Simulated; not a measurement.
# ZrTi2C3: what a guessed cell relaxes into, part 3 of 4

Where does this trial cell of ZrTi2C3 go when cell and atoms are let free?

DFT PBE, scalar-relativistic, plane waves, PAW. Earlier steps stand in the parts before.

## 4. Spin check on a coarse mesh

input.yaml

```yaml
crystal:
  lattice:
    - [-1.5886337774, 1.5886337774, 6.6834973658]
    - [1.5886337774, -1.5886337774, 6.6834973658]
    - [1.5886337774, 1.5886337774, -6.6834973658]
  atoms:
    - { symbol: Zr, position: [0.5, 0.5, 0.0], spin: 1.0 }
    - { symbol: Ti, position: [0.8294098241, 0.8294098241, 0.0], spin: 1.0 }
    - { symbol: Ti, position: [0.1705901759, 0.1705901759, 0.0], spin: 1.0 }
    - { symbol: C, position: [0.0, 0.0, 0.0] }
    - { symbol: C, position: [0.3279857628, 0.3279857628, 0.0] }
    - { symbol: C, position: [0.6720142372, 0.6720142372, 0.0] }
basis:
  ecutwfc: 420
kpoints:
  mp_grid: { grid: [8, 8, 8] }
hamiltonian:
  xc: pbe
scf:
  occupations: { method: gaussian, width: 0.1 }
  lower_state_search: "off"
output:
  forces: true
  stress: true
  eigenvalues: true
  populations: true
magnetization:
  spin_polarized: true
```

Launch:

```
$ dft run input.yaml --threads 1 --pin off --max-ram 2560MiB --backend cpu --events-out ev --progress --plain --runs-dir out
```

The program printed, shortened:

```text
[...]
SCF converged after 14 iterations
Magnetization: 0.0000 μB (24.0000 up, 24.0000 down)
Absolute magnetization: 0.0000 μB (∫|ρ↑−ρ↓|, with the PAW one-centre terms)
Spin contamination: 0.0000 ħ² per cell (⟨S²⟩ above its minimum at these occupations)
[...]
        0.000000      -0.000000       0.074851
  P = ⅓ Tr σ = -0.1358 GPa (-1.358 kbar)
--- Band table (eV; the first three rows and the last of 118) ---
[...]
--- Löwdin populations: 6 sites ---
  site symbol       q [e]    m [muB]
     0     Zr     11.3370    -0.0000
     1     Ti     11.1115    -0.0000
     2     Ti     11.1115    -0.0000
     3      C      4.7187     0.0000
     4      C      4.7889     0.0000
     5      C      4.7889     0.0000
  spilling = 0.002990 (of n_electrons = 48.000000)
```

It took 25 s on 1 thread of Arm Neoverse V2, shared host; peak memory 0.47 GiB.

Per atom:

```
atom  Löwdin electrons
 Zr1             11.34
 Ti2             11.11
 Ti3             11.11
  C4              4.72
  C5              4.79
  C6              4.79
```

The same cell is solved with trial moments on Ti and Zr. The largest site moment that stays is 0.00 μB and the cell's total 0.00 μB. The workflow keeps spin only above 0.25 μB on a site, so the next run goes without spin.

(Continued in part 4 of 4.)
